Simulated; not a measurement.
**Mo: a trial structure relaxed**

Aim: relax Mo from this start, omega type (P6/mmm, No. 191), and see where it ends.

Method: DFT PBEsol, scalar-relativistic, plane waves, PAW.

### 1 Starting point

It takes space group P6/mmm (No. 191, hexagonal). The conventional cell has a = 4.708 Å, b = 4.708 Å, c = 2.886 Å, α = 90.00°, β = 90.00°, γ = 120.00°. Mo (site symmetry 6/mmm) has 14 Mo at 2.89 to 3.08 Å as nearest neighbours. Around Mo (site symmetry -6m2) lie 11 Mo at 2.72 to 3.08 Å.

As a file:

```xyz
3
Lattice="4.7077 0.0000 0.0000 -2.3539 4.0770 0.0000 0.0000 0.0000 2.8860" Properties=species:S:1:pos:R:3 pbc="T T T"
Mo    0.0000    0.0000    0.0000
Mo    0.0000    2.7180    1.4430
Mo    2.3539    1.3590    1.4430
```

### 2 Probe: one point at the start

Input file input.yaml:

```yaml
crystal:
  lattice:
    - [4.7077299181, 0.0, 0.0]
    - [-2.3538649591, 4.0770137032, 0.0]
    - [0.0, 0.0, 2.8860431237]
  atoms:
    - { symbol: Mo, position: [0.0, 0.0, 0.0] }
    - { symbol: Mo, position: [0.3333333333, 0.6666666667, 0.5] }
    - { symbol: Mo, position: [0.6666666667, 0.3333333333, 0.5] }
basis:
  ecutwfc: 420
kpoints:
  mp_grid: { grid: [6, 6, 6] }
hamiltonian:
  xc: pbesol
scf:
  occupations: { method: gaussian, width: 0.1 }
  lower_state_search: "off"
output:
  forces: true
  stress: true
  eigenvalues: true
```

Standard output, cut to the lines that bear on the results:

```text
Warning: RAYON_NUM_THREADS=1 ignored (pool sized by the plan → 1); use --threads N
[...]
Pseudopotentials: kind: paw
Pseudopotential: Mo, paw, valence charge 14, recommended cutoff 420 eV (normal), Mo.paw
Functional definition: PBEsol
[...]
Crystal: 3 atoms, lattice volume = 55.393 Å³
Basis set: ecut = 420 eV, 1095 PW (Γ), exchange–correlation on 64×64×40 points (8 copies of the dense FFT grid, shifted against one another)
Bands: 26, of which v1, the nominal top of the filled ones, is band 21 counted from 1 (20 counted from 0)
Symmetry: 24 space group operations
Space group: P6/mmm (ITA 191), of the structure as read, at distance tolerance 3.8e-5 Å
k-points: 28 of 216
[...]
SCF iter   6: F=-14689.942606 eV  HF=-14689.942606 eV  |F-HF|=3.57e-8  |Δ(HF+E_count)|=   9.80e-8  Δρ=8.96e-6  dr2=4.82e-8  ethr=2.38e-10  ⟨swp⟩=4.6  Hψ=2640  notcnv=0
[...]
SCF converged after 6 iterations
Free energy (F): -14689.942606 eV
[...]
E sigma→0 (E₀):  -14689.927525 eV
Entropy (-TS):   -0.030163 eV (-10.054 meV/atom)
Fermi energy:    16.882040 eV
[...]
--- Forces (eV/Å), atoms counted from 1 ---
  atom   1  Mo     0.00000000    -0.00000000     0.00000000
  atom   2  Mo    -0.00000000     0.00000000     0.00000000
  atom   3  Mo     0.00000000    -0.00000000     0.00000000
[...]
--- Stress (GPa, compression-positive) ---
      -24.016296       0.000000       0.000000
       -0.000000     -24.016296       0.000000
        0.000000       0.000000     -42.159384
  P = ⅓ Tr σ = -30.0640 GPa (-300.640 kbar)
--- Band table (eV; the first three rows and the last of 28) ---
[... band rows left out ...]
[...]
```

Wall time 3.3 s (1 thread of an Arm CPU, shared host); peak memory 0.37 GiB.

Read-out: pressure -30.1 GPa, largest force 0.00 eV/Å, gap on this mesh none (metal). With stress or forces this large, a rough relaxation on a coarse mesh goes ahead of the careful one.

(Part 1 of 3 ends here.)
